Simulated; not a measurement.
# CdHg2Se3: a trial structure relaxed

Where does this trial cell of CdHg2Se3 go when cell and atoms are let free?

Program: an electronic-structure code. Level of theory: DFT PBE, scalar-relativistic, plane waves, PAW. These are calculated values, not measurements.

### Step 1. The system as given

Symmetry: P6_3mc, No. 186, hexagonal system. Conventional cell: a = 4.251 Å, b = 4.251 Å, c = 20.812 Å, α = 90.00°, β = 90.00°, γ = 120.00°. Cd (site symmetry 3m) has 4 Se at 2.60 Å as nearest neighbours. Hg (site symmetry 3m) is surrounded by 4 Se at 2.60 Å. Se (site symmetry 3m) is surrounded by 1 Hg at 2.60 Å and 3 Cd at 2.60 Å. Around Se (site symmetry 3m) lie 4 Hg at 2.60 Å. Se (site symmetry 3m) is surrounded by 1 Cd at 2.60 Å and 3 Hg at 2.60 Å.

Structure file:

```
CELL_PARAMETERS angstrom
4.25081 0.00000 0.00000
-2.12541 3.68131 0.00000
0.00000 0.00000 20.81213
ATOMIC_POSITIONS crystal
Cd 0.66667 0.33333 0.66667
Cd 0.33333 0.66667 0.16667
Hg 0.66667 0.33333 0.00000
Hg 0.66667 0.33333 0.33333
Hg 0.33333 0.66667 0.50000
Hg 0.33333 0.66667 0.83333
Se 0.66667 0.33333 0.12500
Se 0.66667 0.33333 0.45833
Se 0.66667 0.33333 0.79167
Se 0.33333 0.66667 0.29167
Se 0.33333 0.66667 0.62500
Se 0.33333 0.66667 0.95833
```

The start is an ordering of an alloy on its end members' structure types: elements ordered on the sites of the CdSe type, Cd/Hg on Cd (P6_3mc, No. 186).

### Step 2. Probe: one point on a coarse mesh

input.yaml

```yaml
crystal:
  lattice:
    - [4.25081384, 0.0, 0.0]
    - [-2.12540692, 3.68131277, 0.0]
    - [0.0, 0.0, 20.81212711]
  atoms:
    - { symbol: Cd, position: [0.66666667, 0.33333333, 0.66666667] }
    - { symbol: Cd, position: [0.33333333, 0.66666667, 0.16666667] }
    - { symbol: Hg, position: [0.66666667, 0.33333333, 0.0] }
    - { symbol: Hg, position: [0.66666667, 0.33333333, 0.33333333] }
    - { symbol: Hg, position: [0.33333333, 0.66666667, 0.5] }
    - { symbol: Hg, position: [0.33333333, 0.66666667, 0.83333333] }
    - { symbol: Se, position: [0.66666667, 0.33333333, 0.125] }
    - { symbol: Se, position: [0.66666667, 0.33333333, 0.45833333] }
    - { symbol: Se, position: [0.66666667, 0.33333333, 0.79166667] }
    - { symbol: Se, position: [0.33333333, 0.66666667, 0.29166667] }
    - { symbol: Se, position: [0.33333333, 0.66666667, 0.625] }
    - { symbol: Se, position: [0.33333333, 0.66666667, 0.95833333] }
basis:
  ecutwfc: 420
kpoints:
  mp_grid: { grid: [6, 6, 1] }
hamiltonian:
  xc: pbe
scf:
  occupations: { method: gaussian, width: 0.1 }
  lower_state_search: "off"
output:
  forces: true
  stress: true
  eigenvalues: true
```

Launch:

```sh
$ dft run input.yaml --threads 1 --pin off --max-ram 2560MiB --backend cpu --events-out ev --progress --plain --runs-dir out
```

Output, shortened:

```text
Warning: RAYON_NUM_THREADS=1 ignored (pool sized by the plan → 1); use --threads N
[...]
Pseudopotentials: kind: paw
Pseudopotential: Cd, paw, valence charge 20, recommended cutoff 420 eV (normal), Cd.paw
Pseudopotential: Hg, paw, valence charge 20, recommended cutoff 420 eV (normal), Hg.paw
Pseudopotential: Se, paw, valence charge 16, recommended cutoff 420 eV (normal), Se.paw
Functional definition: PBE
[...]
Crystal: 12 atoms, lattice volume = 325.680 Å³
Basis set: ecut = 420 eV, 6351 PW (Γ), exchange–correlation on 60×60×288 points (8 copies of the dense FFT grid, shifted against one another)
Bands: 130, of which v1, the nominal top of the filled ones, is band 108 counted from 1 (107 counted from 0)
Symmetry: 12 space group operations
Space group: P63mc (ITA 186), of the structure as read, at distance tolerance 6.9e-5 Å
k-points: 7 of 36
[...]
SCF iter   1: F=—  HF=-104580.611057 eV  |F-HF|=—  |Δ(HF+E_count)|=         —  Δρ=9.84e-4  dr2=5.24e-3  ethr=1.77e-3  ⟨swp⟩=5.3  Hψ=3063  notcnv=0  defer=27
[...]
SCF iter   7: F=-104580.616409 eV  HF=-104580.616409 eV  |F-HF|=1.37e-9  |Δ(HF+E_count)|=   6.54e-8  Δρ=3.19e-6  dr2=2.57e-8  ethr=4.63e-11  ⟨swp⟩=8.4  Hψ=3471  notcnv=0
[...]
SCF converged after 7 iterations
Free energy (F): -104580.616409 eV
[...]
E sigma→0 (E₀):  -104580.614523 eV
Entropy (-TS):   -0.003771 eV (-0.314 meV/atom)
Fermi energy:    9.040003 eV
[...]
--- Forces (eV/Å), atoms counted from 1 ---
  atom   1  Cd     0.00000000    -0.00000000    -0.04788488
  atom   2  Cd     0.00000000     0.00000000    -0.04788488
  atom   3  Hg    -0.00000000    -0.00000000    -0.00589135
  atom   4  Hg    -0.00000000    -0.00000000    -0.02632755
  atom   5  Hg     0.00000000     0.00000000    -0.00589135
  atom   6  Hg     0.00000000     0.00000000    -0.02632755
  atom   7  Se    -0.00000000    -0.00000000     0.20717764
  atom   8  Se     0.00000000    -0.00000000     0.00158440
[...]
--- Stress (GPa, compression-positive) ---
        6.348893       0.000000      -0.000000
        0.000000       6.348893      -0.000000
       -0.000000      -0.000000       6.715378
  P = ⅓ Tr σ = 6.4711 GPa (64.711 kbar)
--- Band table (eV; the first three rows and the last of 7) ---
[...]
```

Run time: 11 s. Hardware: 1 thread of Intel Xeon 6975P-C (Granite Rapids), shared host; peak memory 0.69 GiB.

The probe gives pressure 6.5 GPa, largest force 0.21 eV/Å, gap on this mesh none (metal). A guess like this is first relaxed loosely on the coarse mesh.

### Step 3. Rough relaxation on the coarse mesh

input.yaml, as its differences from that of step 2:

```diff
@@ -31 +31,6 @@
   eigenvalues: true
+relax:
+  adjacent_minimum: "off"
+  f_tol: 0.04
+  max_steps: 70
+  cell: { stress_tol: 0.4 }
```

Launch:

```sh
$ dft run input.yaml --threads 1 --pin off --max-ram 2560MiB --backend cpu --events-out ev --progress --plain --runs-dir out
```

Output:

```text
Warning: RAYON_NUM_THREADS=1 ignored (pool sized by the plan → 1); use --threads N
Engine: dft, x86_64-unknown-linux-gnu
Pseudopotentials: kind: paw
Pseudopotential: Cd, paw, valence charge 20, recommended cutoff 420 eV (normal), Cd.paw
Pseudopotential: Hg, paw, valence charge 20, recommended cutoff 420 eV (normal), Hg.paw
Pseudopotential: Se, paw, valence charge 16, recommended cutoff 420 eV (normal), Se.paw
Functional definition: PBE
  parameter kappa = 0.804
  parameter beta = 0.06672455060314922
  exchange = pbe_x(kappa = kappa, mu = beta*pi^2/3)
  correlation = pbe_c(beta = beta)
Crystal: 12 atoms, lattice volume = 325.680 Å³
Basis set: ecut = 420 eV, 6351 PW (Γ), exchange–correlation on 60×60×288 points (8 copies of the dense FFT grid, shifted against one another)
Bands: 130, of which v1, the nominal top of the filled ones, is band 108 counted from 1 (107 counted from 0)
Symmetry: 12 space group operations
Space group: P63mc (ITA 186), of the structure as read, at distance tolerance 6.9e-5 Å
k-points: 7 of 36
Non-local potential: Cd, projectors of the file, l = 0: 3, l = 1: 2, l = 2: 2, l = 3: 1
Non-local potential: Hg, projectors of the file, l = 0: 3, l = 1: 2, l = 2: 2, l = 3: 1
Non-local potential: Se, projectors of the file, l = 0: 2, l = 1: 2, l = 2: 3, l = 3: 1
PAW form: soft (Blöchl's): semilocal exchange-correlation on the pseudo side does not see the compensation charge
PAW one-centre angular grid: Cd, 590 points (default); XC on 64 Gauss nodes
PAW one-centre angular grid: Hg, 590 points (default); XC on 64 Gauss nodes
PAW one-centre angular grid: Se, 590 points (default); XC on 64 Gauss nodes
Initial density: superposition of atomic densities (neutral atoms: chi_scale 0, normalization atom), corrected by the library's trained network
Initial wavefunctions: pseudopotential atomic-orbital guess
Functional: x = pbe(κ = 0.804, μ = 0.2195149727645171), c = pbe(β = 0.06672455060314922)
SCF iter   1: F=—  HF=-104580.611057 eV  |F-HF|=—  |Δ(HF+E_count)|=         —  Δρ=9.84e-4  dr2=5.24e-3  ethr=1.77e-3  ⟨swp⟩=5.3  Hψ=3063  notcnv=0  defer=27
preconditioner: auto → LDOS  [insulator: Δε(μ)=1.039 eV  Ē_g=11.530 eV  σ=0.100 eV  W_gap=0.54  n_scr=94 (ndim 8)  ℏωp=21.4 eV  f_vac=0.185  D(μ)=0.75/eV (n_scr^D=4)  ε∞_Penn≈4.4  β→1.0]
SCF iter   2: F=—  HF=-104580.617864 eV  |F-HF|=—  |Δ(HF+E_count)|=   6.81e-3  Δρ=7.00e-4  dr2=3.27e-3  ethr=2.43e-6  ⟨swp⟩=3.0  Hψ=2035  notcnv=0  defer=31
SCF iter   3: F=—  HF=-104580.617019 eV  |F-HF|=—  |Δ(HF+E_count)|=   8.46e-4  Δρ=2.40e-4  dr2=5.96e-4  ethr=1.51e-6  ⟨swp⟩=2.9  Hψ=1226  notcnv=0  defer=31
SCF iter   4: F=—  HF=-104580.616890 eV  |F-HF|=—  |Δ(HF+E_count)|=   1.29e-4  Δρ=8.31e-5  dr2=2.01e-5  ethr=2.76e-7  ⟨swp⟩=2.0  Hψ=1138  notcnv=0  defer=31
SCF iter   5: F=—  HF=-104580.616410 eV  |F-HF|=—  |Δ(HF+E_count)|=   4.80e-4  Δρ=3.57e-5  dr2=8.31e-6  ethr=9.31e-9  ⟨swp⟩=2.0  Hψ=1516  notcnv=0  defer=31
SCF iter   6: F=—  HF=-104580.616409 eV  |F-HF|=—  |Δ(HF+E_count)|=   1.67e-6  Δρ=8.66e-6  dr2=2.16e-7  ethr=3.85e-9  ⟨swp⟩=2.0  Hψ=1516  notcnv=0  defer=31
SCF iter   7: F=-104580.616409 eV  HF=-104580.616409 eV  |F-HF|=1.43e-9  |Δ(HF+E_count)|=   6.54e-8  Δρ=3.19e-6  dr2=2.57e-8  ethr=4.63e-11  ⟨swp⟩=9.9  Hψ=4102  notcnv=0
SCF 1 converged in 7 iterations: F = -104580.616409 eV  dr2 = 2.57e-8
relax step   1: F+E_penalty+E_count = -104580.61640860 eV  Δ(F+E_penalty+E_count) = +0.000e0 eV  max|allowed force component| = 2.072e-1 eV/Å  Δτ_max = 0.0000 Å  P = +6.471 GPa  Ω = 325.680 Å³  (7 SCF iters, dr2 threshold 1.00e-7 eV, accepted)
[... 15 lines left out ...]
relax step   2: F+E_penalty+E_count = -104581.29968747 eV  Δ(F+E_penalty+E_count) = -6.833e-1 eV  max|allowed force component| = 9.078e-2 eV/Å  Δτ_max = 0.0356 Å  P = -0.914 GPa  Ω = 373.422 Å³  energy of the carried Pulay correction = -9.266e-3 eV  (8 SCF iters, dr2 threshold 1.20e-6 eV, accepted)
[... 11 lines left out ...]
relax step   3: F+E_penalty+E_count = -104581.32624638 eV  Δ(F+E_penalty+E_count) = -2.656e-2 eV  max|allowed force component| = 1.378e-2 eV/Å  Δτ_max = 0.0146 Å  P = -0.202 GPa  Ω = 366.850 Å³  energy of the carried Pulay correction = -8.066e-3 eV  (6 SCF iters, dr2 threshold 1.20e-6 eV, accepted)
[... 12 lines left out ...]
relax step   4: F+E_penalty+E_count = -104581.33220931 eV  Δ(F+E_penalty+E_count) = -5.963e-3 eV  max|allowed force component| = 1.378e-2 eV/Å  Δτ_max = 0.0000 Å  P = -0.218 GPa  Ω = 366.850 Å³  stress off target by 2.31e-1 GPa  SCF on the basis re-selected at this cell (its energy is not comparable with the rows above)  (7 SCF iters)
basis re-selected at this cell: Δ(F+E_penalty+E_count) = -5.963e-3 eV, ΔP = -0.016 GPa vs the last step (what re-selecting the basis moved, of the pressure what is left beyond the Pulay correction that the steps carried, after the strain that the cell walked since its last selection, with what the two solves' SCF thresholds leave and, on support functions, any second-order correction that the steps lacked; it is no measure of the basis error at this ecutwfc). The dense FFT grid was sized anew with the basis: this SCF ran on 30×30×150 points, the steps before it on 30×30×144, so part of this shift can come from that change (see relax.cell in the input reference). This SCF's stress stands 2.31e-1 GPa from its target on what of the cell is left free (relax.cell.stress_tol is 4.00e-1 GPa) and its largest allowed force component is 1.38e-2 eV/Å (relax.f_tol is 4.00e-2 eV/Å): within both
SCF converged after 7 iterations
Free energy (F): -104581.332209 eV
Harris-Foulkes:  -104581.332209 eV  (|F-HF|=3.06e-10)
Internal energy: -104581.327892 eV  (E = F + TS)
E sigma→0 (E₀):  -104581.330050 eV
Entropy (-TS):   -0.004318 eV (-0.360 meV/atom)
Fermi energy:    7.184033 eV
--- Per-component energies (eV) ---
  E_band       = -5477.398686
  E_kinetic    = 4125.691072
  E_local      = -37097.287299  (includes V_loc(G=0)·N_el)
  E_nonlocal   = -3212.818804
  E_hartree    = 17156.659945
  E_xc         = -1854.433573
  E_vxc        = -2073.378893  (∫ρ·V_xc dr)
  E_paw        = -59413.737873  (= ΣΔE_a)
  E_vpaw       = -1532.922756  (= ΣTr[D̂ρ^β])
  E_aug_tail   = 0.000088  (compensation charges beyond the density's cutoff)
  E_ewald      = -24285.401447
  E_smearing   = -0.004318  (= −TS)
  E_closure    = -0.000000  (closes the sum)
  Σ components = -104581.332209   (vs F -104581.332209, Δ=0.00e0)
--- Forces (eV/Å), atoms counted from 1 ---
  atom   1  Cd    -0.00000000    -0.00000000    -0.01377574
  atom   2  Cd     0.00000000     0.00000000    -0.01377574
  atom   3  Hg    -0.00000000    -0.00000000     0.00136665
  atom   4  Hg    -0.00000000    -0.00000000    -0.00672246
  atom   5  Hg     0.00000000     0.00000000     0.00136665
  atom   6  Hg     0.00000000     0.00000000    -0.00672246
  atom   7  Se    -0.00000000    -0.00000000     0.00418806
  atom   8  Se     0.00000000    -0.00000000     0.00446248
  atom   9  Se    -0.00000000    -0.00000000     0.01048189
  atom  10  Se     0.00000000     0.00000000     0.01048189
  atom  11  Se     0.00000000     0.00000000     0.00418806
  atom  12  Se     0.00000000     0.00000000     0.00446248
  max |Σ_I F_I| component: 1.76e-6 eV/Å
--- Stress (GPa, compression-positive) ---
       -0.230768       0.000000       0.000000
        0.000000      -0.230768       0.000000
        0.000000       0.000000      -0.191953
  P = ⅓ Tr σ = -0.2178 GPa (-2.178 kbar)
--- Band table (eV; the first three rows and the last of 7) ---
  k-point 0: bands = ["-106.8860", "-106.8860", "-106.8771", "-106.8771", "-94.6575", "-94.6575", "-55.7276", "-55.7275", "-55.7243", "-55.7243", "-55.7243", "-55.7243", "-55.3546", "-55.3546", "-55.3546", "-55.3546", "-55.3537", "-55.3537", "-55.3473", "-55.3473", "-55.3473", "-55.3473", "-55.3416", "-55.3416", "-39.9729", "-39.9729", "-39.9726", "-39.9726", "-39.9726", "-39.9726", "-39.9704", "-39.9704", "-39.9704", "-39.9704", "-39.9071", "-39.9071", "-39.9071", "-39.9071", "-39.8860", "-39.8860", "-39.8860", "-39.8860", "-39.8810", "-39.8810", "-39.7485", "-39.7485", "-39.7410", "-39.7410", "-39.7410", "-39.7410", "-39.7239", "-39.7239", "-39.7239", "-39.7239", "-5.5440", "-5.4960", "-5.3934", "-5.2971", "-5.1856", "-5.1378", "-0.8212", "-0.8212", "-0.8211", "-0.8211", "-0.6713", "-0.6691", "-0.5659", "-0.5659", "-0.5659", "-0.5659", "0.6514", "0.6514", "0.6515", "0.6515", "0.6724", "0.7056", "0.7056", "0.7058", "0.7058", "0.7442", "1.0014", "1.1760", "1.1760", "1.1767", "1.1767", "1.2214", "1.2214", "1.2219", "1.2219", "1.2320", "2.5162", "3.2081", "3.7032", "4.8246", "5.4031", "6.3157", "6.3157", "6.3993", "6.3993", "6.5865", "6.6507", "6.6507", "6.8501", "6.8501", "7.0519", "7.0519", "7.0868", "7.1704", "7.1704", "8.1001", "8.2027", "8.3754", "8.8235", "8.8844", "12.3593", "12.4287", "12.7868", "12.7868", "12.9195", "12.9195", "13.0167", "13.0366", "13.0366", "13.0827", "13.2617", "13.4598", "13.4598", "13.5544", "13.5544", "13.8979"]
[... 3 lines left out ...]
--- Relaxed structure (3 steps of the walk, 3 accepted, 1 SCFs on fresh bases) ---
  F+E_penalty+E_count = -104581.33220931 eV   max|allowed force component| = 1.378e-2 eV/Å   (the final SCF, on the basis selected at the relaxed cell)
  cell:  # Å, volume = 366.8503 Å³
    - [4.421395838827127, -3.1564010682276024e-18, -6.394906464919813e-18]
    - [-2.2106979194135636, 3.8290411166110996, 3.19745323245991e-18]
    - [-3.130967651225419e-17, 1.3982058216582358e-32, 21.669026886562822]
  atoms:
    - { symbol: Cd, position: [0.6666666666666666, 0.3333333333333333, 0.666221867725893] }
    - { symbol: Cd, position: [0.3333333333333333, 0.6666666666666666, 0.16622186772589292] }
    - { symbol: Hg, position: [0.6666666666666666, 0.3333333333333333, 0.0006079070460599851] }
    - { symbol: Hg, position: [0.6666666666666666, 0.3333333333333333, 0.3328562915584444] }
    - { symbol: Hg, position: [0.3333333333333333, 0.6666666666666666, 0.5006079070460601] }
    - { symbol: Hg, position: [0.3333333333333333, 0.6666666666666666, 0.8328562915584444] }
    - { symbol: Se, position: [0.6666666666666666, 0.3333333333333333, 0.1261981206642612] }
    - { symbol: Se, position: [0.6666666666666666, 0.3333333333333333, 0.45829035945133906] }
    - { symbol: Se, position: [0.6666666666666666, 0.3333333333333333, 0.7908254535540025] }
    - { symbol: Se, position: [0.3333333333333333, 0.6666666666666666, 0.2908254535540025] }
    - { symbol: Se, position: [0.3333333333333333, 0.6666666666666666, 0.6261981206642613] }
    - { symbol: Se, position: [0.3333333333333333, 0.6666666666666666, 0.9582903594513391] }
```

It took 65 s on 1 thread of Intel Xeon 6975P-C (Granite Rapids), shared host; peak memory 0.79 GiB.

The steps of the relaxation:

```csv
step,E - E(step 1) (eV/cell),largest force component (eV/Å),pressure (GPa),volume (Å³)
1,0.0000,0.2072,6.47,325.68
2,-0.6833,0.0908,-0.91,373.42
3,-0.7098,0.0138,-0.20,366.85
4,-0.7158,0.0138,-0.22,366.85
```

Step 1 is the start. Step 4 repeats the geometry before it on a plane-wave basis chosen anew for that cell, so its energy need not be comparable with the rows above.

|  | before | after | change |
| --- | --- | --- | --- |
| a (Å) | 4.251 | 4.421 | +4.0 % |
| b (Å) | 4.251 | 4.421 | +4.0 % |
| c (Å) | 20.812 | 21.669 | +4.1 % |
| volume (Å³/atom) | 27.14 | 30.57 | +12.6 % |
| shortest distance (Å) | 2.602 | 2.696 | +3.6 % |
| space group (0.01 Å) | P6_3mc | P6_3mc | same |

The run keeps the 12 symmetry operations of the start, so it could not have lowered the symmetry.

[end of part 1 of 2]
